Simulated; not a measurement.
# CH4BBr: reaction (1,2-elimination), part 3 of 4

Wanted: the energy profile along the reaction (1,2-elimination), from relaxed end points and a band of images. Meant to form: H4–Br2; to break: B1–Br2, H4–C3. The start is a guess near the saddle point, from which both ends are pulled out.

RKS B3LYP-D4/def2-mTZVP.

## 5. End point B

It starts where the restrained run ended.

Contents of input.yaml:

```yaml
crystal:
  periodic: [false, false, false]
  atoms:
    - { symbol: B, position_ang: [-0.386373, -0.353306, 0.853874] }
    - { symbol: Br, position_ang: [2.664187, 0.178311, -0.403786] }
    - { symbol: C, position_ang: [-1.010026, -0.046891, -0.339537] }
    - { symbol: H, position_ang: [1.253045, 0.652603, -0.331009] }
    - { symbol: H, position_ang: [0.108319, -0.568159, 1.885135] }
    - { symbol: H, position_ang: [-1.905984, 0.572022, -0.350436] }
    - { symbol: H, position_ang: [-0.723168, -0.434581, -1.314341] }
basis:
  gaussian: { orbitals: def2-mTZVP }
hamiltonian:
  xc: b3lyp
  dispersion: d4
relax:
  f_tol: 0.03
  max_steps: 50
output:
  orbitals: {}
```

Run with:

```
$ dft run input.yaml --threads 2 --pin off --max-ram 3072MiB --backend cpu --events-out ev --progress --plain --runs-dir out
```

The log of the run, shortened:

```text
Warning: RAYON_NUM_THREADS=2 ignored (pool sized by the plan → 2); use --threads N
[...]
Functional definition: B3LYP
[...]
868 factors; integrals over basis functions are off by at most 5.2e-4 eV
[...]
mean field -71824.23297041 eV, -2639.4918774490 hartree, gradient 2.5e-5 eV, S^2 0.000000; 0 other end points of the search recorded, 0 dependent functions left out
[...]
Atom 2 at    -0.837011    -0.066890    -0.250033 Å, force    -0.002466     0.004725    -0.011570 eV/Å
Atom 3 at     1.260734     0.402690    -0.455981 Å, force     0.000482     0.000624     0.000497 eV/Å
Atom 4 at    -0.445815    -0.862897     2.135944 Å, force     0.000001    -0.000611     0.001098 eV/Å
Atom 5 at    -1.126386     0.951899    -0.491459 Å, force     0.000180    -0.000555     0.001867 eV/Å
Atom 6 at    -0.811158    -0.734737    -1.106288 Å, force     0.000489    -0.001484     0.001007 eV/Å
Dipole moment:    -0.463817    -0.192952     0.287903 e Å
```

Wall time 32 s (2 threads of Arm Neoverse V1, shared host); peak memory 0.16 GiB.

Step by step:

```tsv
step	energy from step 1 (eV)	largest force component (eV/Å)
1	0.0000	0.5078
2x	0.0131	0.6086
3	-0.0170	0.2742
4	-0.0312	0.2362
5	-0.0500	0.1120
6	-0.0566	0.2074
7x	-0.0465	0.7169
8	-0.0664	0.1688
9	-0.0749	0.1333
10	-0.0839	0.2502
11x	-0.0687	0.6725
12	-0.0919	0.0837
13	-0.0950	0.0198
14x	-0.0941	0.1568
15	-0.0953	0.0391
16	-0.0955	0.0309
17	-0.0956	0.0116
```

Step 1 is the start. 4 steps were tried and not accepted (marked x).

After: Bond lengths: B1–C3 1.378 Å, Br2–H4 1.467 Å, B1–H5 1.168 Å, C3–H6 1.086 Å, C3–H7 1.086 Å. Angles: B1–C3–H6 122.8°, B1–C3–H7 122.8°, H6–C3–H7 114.1°, C3–B1–H5 178.1°.

## 6. Nudged elastic band

crystal.atoms is end A as relaxed above, and neb.final_atoms is end B, turned to lie on A. With 7 inner images the band has 9 in all. The start path is listed, through a guess of the saddle.

Contents of input.yaml:

```yaml
crystal:
  periodic: [false, false, false]
  atoms:
    - { symbol: B, position_ang: [0.473232, -0.329944, 0.588209] }
    - { symbol: Br, position_ang: [2.373946, -0.084279, 0.381313] }
    - { symbol: C, position_ang: [-0.536327, 0.266003, -0.424796] }
    - { symbol: H, position_ang: [-0.130381, 1.027824, -1.090326] }
    - { symbol: H, position_ang: [0.149999, -0.985462, 1.521588] }
    - { symbol: H, position_ang: [-1.423781, 0.661178, 0.079132] }
    - { symbol: H, position_ang: [-0.906687, -0.55532, -1.055218] }
basis:
  gaussian: { orbitals: def2-mTZVP }
hamiltonian:
  xc: b3lyp
  dispersion: d4
neb:
  order_check: false
  images: 7
  f_tol: 0.05
  max_iterations: 60
  final_atoms:
    - { symbol: B, position_ang: [-0.54872182, -0.75289681, 0.94375046] }
    - { symbol: Br, position_ang: [2.51149253, 1.07783127, -0.864274] }
    - { symbol: C, position_ang: [-0.8543159, -0.03346043, -0.19131355] }
    - { symbol: H, position_ang: [1.21232304, 0.5383819, -0.44715305] }
    - { symbol: H, position_ang: [-0.25199183, -1.35203299, 1.90108217] }
    - { symbol: H, position_ang: [-1.1758715, 1.00370207, -0.16213537] }
    - { symbol: H, position_ang: [-0.89291352, -0.48152501, -1.18005465] }
  initial_path:
    images:
      - { positions_ang: [[0.473232, -0.329944, 0.588209], [2.373946, -0.084279, 0.381313], [-0.536327, 0.266003, -0.424796], [-0.130381, 1.027824, -1.090326], [0.149999, -0.985462, 1.521588], [-1.423781, 0.661178, 0.079132], [-0.906687, -0.55532, -1.055218]] }
      - { positions_ang: [[0.39387137, -0.34481392, 0.60945442], [2.35351251, -0.08290677, 0.20495941], [-0.59053887, 0.20202916, -0.41747721], [0.0140088, 0.93996671, -0.85412964], [0.16381899, -0.86021866, 1.59673228], [-1.50084792, 0.5984637, 0.01545392], [-0.83382388, -0.45252021, -1.15509116]] }
      - { positions_ang: [[0.31451075, -0.35968385, 0.63069983], [2.33307902, -0.08153453, 0.02860581], [-0.64475074, 0.13805531, -0.41015842], [0.1583986, 0.85210942, -0.61793327], [0.17763897, -0.73497533, 1.67187655], [-1.57791485, 0.53574939, -0.04822417], [-0.76096075, -0.34972042, -1.25496433]] }
      - { positions_ang: [[0.23515012, -0.37455377, 0.65194525], [2.31264553, -0.0801623, -0.14774778], [-0.69896261, 0.07408147, -0.40283964], [0.3027884, 0.76425214, -0.38173691], [0.19145896, -0.60973199, 1.74702083], [-1.65498177, 0.47303509, -0.11190225], [-0.68809763, -0.24692063, -1.35483749]] }
      - { positions_ang: [[0.1557895, -0.3894237, 0.67319066], [2.29221204, -0.07879006, -0.32410138], [-0.75317448, 0.01010762, -0.39552085], [0.4471782, 0.67639485, -0.14554054], [0.20527895, -0.48448865, 1.82216511], [-1.7320487, 0.41032079, -0.17558033], [-0.61523451, -0.14412084, -1.45471066]] }
      - { positions_ang: [[-0.02033833, -0.48029198, 0.74083061], [2.34703216, 0.21036527, -0.45914454], [-0.77845984, -0.00078439, -0.34446902], [0.63846441, 0.64189161, -0.22094367], [0.09096125, -0.70137474, 1.84189437], [-1.5930044, 0.55866611, -0.17221909], [-0.68465426, -0.22847189, -1.38604666]] }
      - { positions_ang: [[-0.19646616, -0.57116025, 0.80847056], [2.40185229, 0.4995206, -0.59418769], [-0.80374519, -0.0116764, -0.2934172], [0.82975062, 0.60738837, -0.2963468], [-0.02335644, -0.91826082, 1.86162364], [-1.4539601, 0.70701143, -0.16885785], [-0.75407401, -0.31282293, -1.31738266]] }
      - { positions_ang: [[-0.37259399, -0.66202853, 0.87611051], [2.45667241, 0.78867594, -0.72923085], [-0.82903055, -0.02256842, -0.24236537], [1.02103683, 0.57288514, -0.37174992], [-0.13767414, -1.13514691, 1.8813529], [-1.3149158, 0.85535675, -0.16549661], [-0.82349376, -0.39717397, -1.24871865]] }
      - { positions_ang: [[-0.54872182, -0.75289681, 0.94375046], [2.51149253, 1.07783127, -0.864274], [-0.8543159, -0.03346043, -0.19131355], [1.21232304, 0.5383819, -0.44715305], [-0.25199183, -1.35203299, 1.90108217], [-1.1758715, 1.00370207, -0.16213537], [-0.89291352, -0.48152501, -1.18005465]] }
```

Run with:

```
$ dft run input.yaml --threads 2 --pin off --max-ram 3072MiB --backend cpu --events-out ev --progress --plain --runs-dir out
```

The log of the run:

```text
Warning: RAYON_NUM_THREADS=2 ignored (pool sized by the plan → 2); use --threads N
[... 7 set-up lines as earlier in the session ...]
875 factors; integrals over basis functions are off by at most 5.1e-4 eV
mean field evaluation 1: about -71820.4845 eV, gradient 5.4e1 eV
mean field evaluation 2: about -71816.3512 eV, gradient 6.3e1 eV
mean field evaluation 4: about -71827.1392 eV, gradient 4.0e0 eV
mean field evaluation 8: about -71827.2002 eV, gradient 8.2e-2 eV
mean field -71827.20021257 eV, -2639.6009215869 hartree, gradient 2.7e-5 eV, S^2 0.000000; 0 other end points of the search recorded, 0 dependent functions left out
[... 4 lines left out ...]
mean field -71824.34424338 eV, -2639.4959666551 hartree, gradient 6.4e-5 eV, S^2 0.000000; 0 other end points of the search recorded, 0 dependent functions left out
[... 2 lines left out ...]
NEB end point (image 0): max|allowed force component| = 2.684e-2 eV/Å (the criterion of neb.relax_end_points is 1.000e-2)
NEB end point (image 8): max|allowed force component| = 9.975e-3 eV/Å (the criterion of neb.relax_end_points is 1.000e-2)
[... 2 lines left out ...]
mean field -71826.79246902 eV, -2639.5859372879 hartree, gradient 3.3e-5 eV, S^2 0.000000; 0 other end points of the search recorded, 0 dependent functions left out
[... 3 lines left out ...]
mean field -71826.03121206 eV, -2639.5579616106 hartree, gradient 4.2e-5 eV, S^2 0.000000; 0 other end points of the search recorded, 0 dependent functions left out
[... 4 lines left out ...]
mean field -71825.30597634 eV, -2639.5313096893 hartree, gradient 5.1e-5 eV, S^2 0.000000; 0 other end points of the search recorded, 0 dependent functions left out
[... 3 lines left out ...]
mean field -71824.64646182 eV, -2639.5070729779 hartree, gradient 3.7e-5 eV, S^2 0.000000; 0 other end points of the search recorded, 0 dependent functions left out
[... 4 lines left out ...]
mean field -71823.69246465 eV, -2639.4720142286 hartree, gradient 6.5e-5 eV, S^2 0.000000; 0 other end points of the search recorded, 0 dependent functions left out
[... 4 lines left out ...]
mean field -71823.59772954 eV, -2639.4685327776 hartree, gradient 3.7e-5 eV, S^2 0.000000; 0 other end points of the search recorded, 0 dependent functions left out
[... 3 lines left out ...]
mean field -71824.07317407 eV, -2639.4860050415 hartree, gradient 2.0e-5 eV, S^2 0.000000; 0 other end points of the search recorded, 0 dependent functions left out
[... from here on, the SCF cycles and remarks between the steps are left out, and one step in 2 is shown ...]
NEB iter   1: max|band force component| = 4.526e0 eV/Å  barrier→ = 3.5883 eV  barrier← = 0.7151 eV  Δτ_max = 0.2000 Å  (229 SCF iters)
NEB iter   2: max|band force component| = 1.201e0 eV/Å  barrier→ = 3.4432 eV  barrier← = 0.5700 eV  Δτ_max = 0.1952 Å  (208 SCF iters)
NEB iter   4: max|band force component| = 6.777e-1 eV/Å  barrier→ = 3.2365 eV  barrier← = 0.3632 eV  Δτ_max = 0.1989 Å  (202 SCF iters)
NEB iter   6: max|band force component| = 1.934e0 eV/Å  barrier→ = 3.1303 eV  barrier← = 0.2571 eV  Δτ_max = 0.0504 Å  (205 SCF iters)
NEB iter   8: max|band force component| = 4.341e-1 eV/Å  barrier→ = 3.0973 eV  barrier← = 0.2241 eV  CI = image 5  Δτ_max = 0.1984 Å  (200 SCF iters)
NEB iter  10: max|band force component| = 5.177e-1 eV/Å  barrier→ = 3.3032 eV  barrier← = 0.4300 eV  CI = image 5  Δτ_max = 0.1011 Å  (204 SCF iters)
NEB iter  12: max|band force component| = 3.445e-1 eV/Å  barrier→ = 3.2945 eV  barrier← = 0.4213 eV  CI = image 5  Δτ_max = 0.0997 Å  (198 SCF iters)
NEB iter  14: max|band force component| = 3.348e-1 eV/Å  barrier→ = 3.2476 eV  barrier← = 0.3744 eV  CI = image 5  Δτ_max = 0.0499 Å  (198 SCF iters)
NEB iter  16: max|band force component| = 5.714e-1 eV/Å  barrier→ = 3.2063 eV  barrier← = 0.3331 eV  CI = image 5  Δτ_max = 0.0250 Å  (200 SCF iters)
NEB iter  18: max|band force component| = 2.079e-1 eV/Å  barrier→ = 3.1868 eV  barrier← = 0.3136 eV  CI = image 5  Δτ_max = 0.0501 Å  (202 SCF iters)
NEB iter  20: max|band force component| = 1.552e-1 eV/Å  barrier→ = 3.1612 eV  barrier← = 0.2880 eV  CI = image 5  Δτ_max = 0.0499 Å  (203 SCF iters)
NEB iter  22: max|band force component| = 3.942e-1 eV/Å  barrier→ = 3.1412 eV  barrier← = 0.2680 eV  CI = image 5  Δτ_max = 0.0251 Å  (199 SCF iters)
NEB iter  24: max|band force component| = 2.194e-1 eV/Å  barrier→ = 3.1349 eV  barrier← = 0.2617 eV  CI = image 5  Δτ_max = 0.0125 Å  (174 SCF iters)
NEB iter  26: max|band force component| = 1.606e-1 eV/Å  barrier→ = 3.1322 eV  barrier← = 0.2590 eV  CI = image 5  Δτ_max = 0.0063 Å  (168 SCF iters)
NEB iter  28: max|band force component| = 5.931e-2 eV/Å  barrier→ = 3.1307 eV  barrier← = 0.2575 eV  CI = image 5  Δτ_max = 0.0125 Å  (163 SCF iters)
NEB iter  30: max|band force component| = 1.590e-1 eV/Å  barrier→ = 3.1299 eV  barrier← = 0.2567 eV  CI = image 5  Δτ_max = 0.0125 Å  (157 SCF iters)
NEB iter  32: max|band force component| = 9.783e-2 eV/Å  barrier→ = 3.1297 eV  barrier← = 0.2565 eV  CI = image 5  Δτ_max = 0.0125 Å  (160 SCF iters)
NEB iter  34: max|band force component| = 1.694e-1 eV/Å  barrier→ = 3.1296 eV  barrier← = 0.2564 eV  CI = image 5  Δτ_max = 0.0062 Å  (164 SCF iters)
NEB iter  36: max|band force component| = 6.235e-2 eV/Å  barrier→ = 3.1296 eV  barrier← = 0.2564 eV  CI = image 5  Δτ_max = 0.0063 Å  (155 SCF iters)
NEB iter  38: max|band force component| = 7.914e-2 eV/Å  barrier→ = 3.1296 eV  barrier← = 0.2564 eV  CI = image 5  Δτ_max = 0.0125 Å  (156 SCF iters)
NEB iter  40: max|band force component| = 1.012e-1 eV/Å  barrier→ = 3.1296 eV  barrier← = 0.2564 eV  CI = image 5  Δτ_max = 0.0063 Å  (162 SCF iters)
NEB iter  42: max|band force component| = 1.077e-1 eV/Å  barrier→ = 3.1296 eV  barrier← = 0.2564 eV  CI = image 5  Δτ_max = 0.0250 Å  (145 SCF iters)
NEB iter  44: max|band force component| = 1.917e-1 eV/Å  barrier→ = 3.1296 eV  barrier← = 0.2564 eV  CI = image 5  Δτ_max = 0.0996 Å  (170 SCF iters)
NEB iter  46: max|band force component| = 1.420e0 eV/Å  barrier→ = 3.1296 eV  barrier← = 0.2564 eV  CI = image 5  Δτ_max = 0.0499 Å  (172 SCF iters)
NEB iter  48: max|band force component| = 1.505e0 eV/Å  barrier→ = 3.1296 eV  barrier← = 0.2564 eV  CI = image 5  Δτ_max = 0.0502 Å  (183 SCF iters)
NEB iter  50: max|band force component| = 6.174e-1 eV/Å  barrier→ = 3.1296 eV  barrier← = 0.2564 eV  CI = image 5  Δτ_max = 0.0499 Å  (188 SCF iters)
NEB iter  52: max|band force component| = 3.283e0 eV/Å  barrier→ = 3.1332 eV  barrier← = 0.2600 eV  CI = image 6  Δτ_max = 0.0504 Å  (185 SCF iters)
NEB iter  54: max|band force component| = 6.995e-1 eV/Å  barrier→ = 3.1298 eV  barrier← = 0.2566 eV  CI = image 5  Δτ_max = 0.1482 Å  (198 SCF iters)
NEB iter  56: max|band force component| = 1.025e0 eV/Å  barrier→ = 3.1296 eV  barrier← = 0.2564 eV  CI = image 5  Δτ_max = 0.0999 Å  (171 SCF iters)
NEB iter  58: max|band force component| = 1.270e0 eV/Å  barrier→ = 3.1377 eV  barrier← = 0.2645 eV  CI = image 5  Δτ_max = 0.1033 Å  (193 SCF iters)
NEB iter  60: max|band force component| = 1.336e-1 eV/Å  barrier→ = 3.1297 eV  barrier← = 0.2565 eV  CI = image 5  Δτ_max = 0.1782 Å  (199 SCF iters)
[...]
this run last wrote the band of iteration 60 to <dir>
Error: NEB band did not converge after 60 iterations: max|band force component| = 1.34e-1 eV/Å (threshold 5.0e-2); raise `neb.max_iterations` in a new run, which can start from the last band evaluated (`neb.initial_path`, with `crystal.atoms` and `neb.final_atoms` set to its first and last images), add images, or start from endpoints closer to local minima. Where this run's directory can be resumed (`checkpoint.write`), a resume goes on for up to `neb.max_iterations` more; to start a new run from the last band, take its images' positions from the `neb_iteration` event of iteration 60 (`data.images[].positions_ang`), in the event stream of the run that computed that iteration (not this run's, if it was resumed behind it). With `checkpoint.write`, `steps/00-neb/state/checkpoint.json` in the run directory holds the last saved band, under `neb.evaluated.images[].positions_ang` (a band under a hybrid functional on support functions is neither saved nor resumed: `neb.initial_path` says where its path is): check the last entry of `neb.iterations` there, which is earlier than 60 if that iteration was not saved or its write failed. If the band's step has no `state` directory and holds `state.next`, a write was cut short, and the file is under `state.next` instead (behind a loss of power it can be under `state.prev`)
this run wrote the band of iteration 60 to <dir> as well, whether or not its events were kept: a new run's `neb.initial_path` can list its `images[].positions_ang`
a run's events are kept only if it was started with --events-out <file>, and are in that file
```

Run time: 11 min. Hardware: 2 threads of Arm Neoverse V1, shared host; peak memory 0.17 GiB.

(Continued in part 4 of 4.)
